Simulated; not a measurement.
# VCuO3: a trial structure relaxed

Aim: relax VCuO3 from this start, hexagonal perovskite (2H) type (P6_3/mmc, No. 194), and see where it ends.

Computed with an electronic-structure code (DFT PBE, scalar-relativistic, plane waves, PAW, unless a step's input says otherwise).

## Step 1: The starting structure

The structure is hexagonal, space group P6_3/mmc (No. 194). Conventional cell: a = 5.948 Å, b = 5.948 Å, c = 5.082 Å, α = 90.00°, β = 90.00°, γ = 120.00°. V (site symmetry -6m2) is surrounded by 12 O at 2.98 to 3.19 Å. Cu (site symmetry -3m) is surrounded by 6 O at 1.97 Å. O (site symmetry mm2) has 2 Cu at 1.97 Å in its first shell of neighbours.

Structure file:

```cif
data_structure
_symmetry_space_group_name_H-M 'P 1'
_symmetry_Int_Tables_number 1
_cell_length_a 5.9482
_cell_length_b 5.9482
_cell_length_c 5.0819
_cell_angle_alpha 90.000
_cell_angle_beta 90.000
_cell_angle_gamma 120.000
_cell_volume 155.71
loop_
_atom_site_label
_atom_site_type_symbol
_atom_site_fract_x
_atom_site_fract_y
_atom_site_fract_z
_atom_site_occupancy
V1 V 0.33333 0.66667 0.75000 1
V2 V 0.66667 0.33333 0.25000 1
Cu1 Cu 0.00000 0.00000 0.50000 1
Cu2 Cu 0.00000 0.00000 0.00000 1
O1 O 0.14600 0.29200 0.25000 1
O2 O 0.85400 0.14600 0.75000 1
O3 O 0.85400 0.70800 0.75000 1
O4 O 0.14600 0.85400 0.25000 1
O5 O 0.70800 0.85400 0.25000 1
O6 O 0.29200 0.14600 0.75000 1
```

## Step 2: A first look at the start

Contents of input.yaml:

```yaml
crystal:
  lattice:
    - [5.9482294169, 0.0, 0.0]
    - [-2.9741147084, 5.1513177825, 0.0]
    - [0.0, 0.0, 5.0818798393]
  atoms:
    - { symbol: V, position: [0.3333333333, 0.6666666667, 0.75], spin: 2.0 }
    - { symbol: V, position: [0.6666666667, 0.3333333333, 0.25], spin: 2.0 }
    - { symbol: Cu, position: [0.0, 0.0, 0.5], spin: 1.0 }
    - { symbol: Cu, position: [0.0, 0.0, 0.0], spin: 1.0 }
    - { symbol: O, position: [0.146, 0.2919999999, 0.25] }
    - { symbol: O, position: [0.854, 0.146, 0.75] }
    - { symbol: O, position: [0.854, 0.7080000001, 0.75] }
    - { symbol: O, position: [0.146, 0.854, 0.25] }
    - { symbol: O, position: [0.7080000001, 0.854, 0.25] }
    - { symbol: O, position: [0.2919999999, 0.146, 0.75] }
basis:
  ecutwfc: 420
kpoints:
  mp_grid: { grid: [6, 6, 4] }
hamiltonian:
  xc: pbe
scf:
  occupations: { method: gaussian, width: 0.1 }
  lower_state_search: "off"
output:
  forces: true
  stress: true
  eigenvalues: true
  populations: true
magnetization:
  spin_polarized: true
```

Run with:

```sh
dft run input.yaml --threads 1 --pin off --max-ram 2560MiB --backend cpu --events-out ev --progress --plain --runs-dir out
```

The log of the run, shortened:

```text
Warning: RAYON_NUM_THREADS=1 ignored (pool sized by the plan → 1); use --threads N
[...]
Pseudopotentials: kind: paw
Pseudopotential: V, paw, valence charge 13, recommended cutoff 420 eV (normal), V.paw
Pseudopotential: Cu, paw, valence charge 19, recommended cutoff 420 eV (normal), Cu.paw
Pseudopotential: O, paw, valence charge 6, recommended cutoff 420 eV (normal), O.paw
Functional definition: PBE
[...]
Crystal: 10 atoms, lattice volume = 155.715 Å³
Basis set: ecut = 420 eV, 3053 PW (Γ), exchange–correlation on 80×80×72 points (8 copies of the dense FFT grid, shifted against one another)
Bands: 64, of which v1, the nominal top of the filled ones, is band 50 counted from 1 (49 counted from 0)
Symmetry: 24 space group operations
[...]
  atom   7  O     -0.00000000    -0.22264920     0.00000000
  atom   8  O      0.19281986    -0.11132460     0.00000000
[...]
--- Stress (GPa, compression-positive) ---
      -18.185534      -0.000000       0.000000
       -0.000000     -18.185534       0.000000
        0.000000       0.000000      -8.588160
  P = ⅓ Tr σ = -14.9864 GPa (-149.864 kbar)
--- Band table (eV; the first three rows and the last of 42) ---
[...]
--- Löwdin populations: 10 sites ---
  site symbol       q [e]    m [muB]
     0      V     11.7830     3.1675
     1      V     11.7830     3.1675
     2     Cu     17.6229    -0.0992
     3     Cu     17.6229    -0.0992
     4      O      6.7726    -0.2024
     5      O      6.7726    -0.2024
     6      O      6.7726    -0.2024
     7      O      6.7726    -0.2024
     8      O      6.7726    -0.2024
     9      O      6.7726    -0.2024
  spilling = 0.005522 (of n_electrons = 100.000000)
```

Wall time 99 s (1 thread of Arm Neoverse V1, shared host); peak memory 0.63 GiB.

By site:

```csv
atom,moment in the atom's sphere (μB),Löwdin electrons
V1,2.86,11.78
V2,2.86,11.78
Cu3,-0.13,17.62
Cu4,-0.13,17.62
O5,-0.17,6.77
O6,-0.17,6.77
O7,-0.17,6.77
O8,-0.17,6.77
O9,-0.17,6.77
O10,-0.17,6.77
```

The Löwdin counts miss 0.55 of the 100 electrons, which the atomic orbitals do not span, so they are no charges.

From the probe: pressure -15.0 GPa, largest force 0.22 eV/Å, gap on this mesh none (metal). Stress or forces are large, so a loose relaxation on a coarse mesh comes first.

(Part 1 of 4 ends here.)
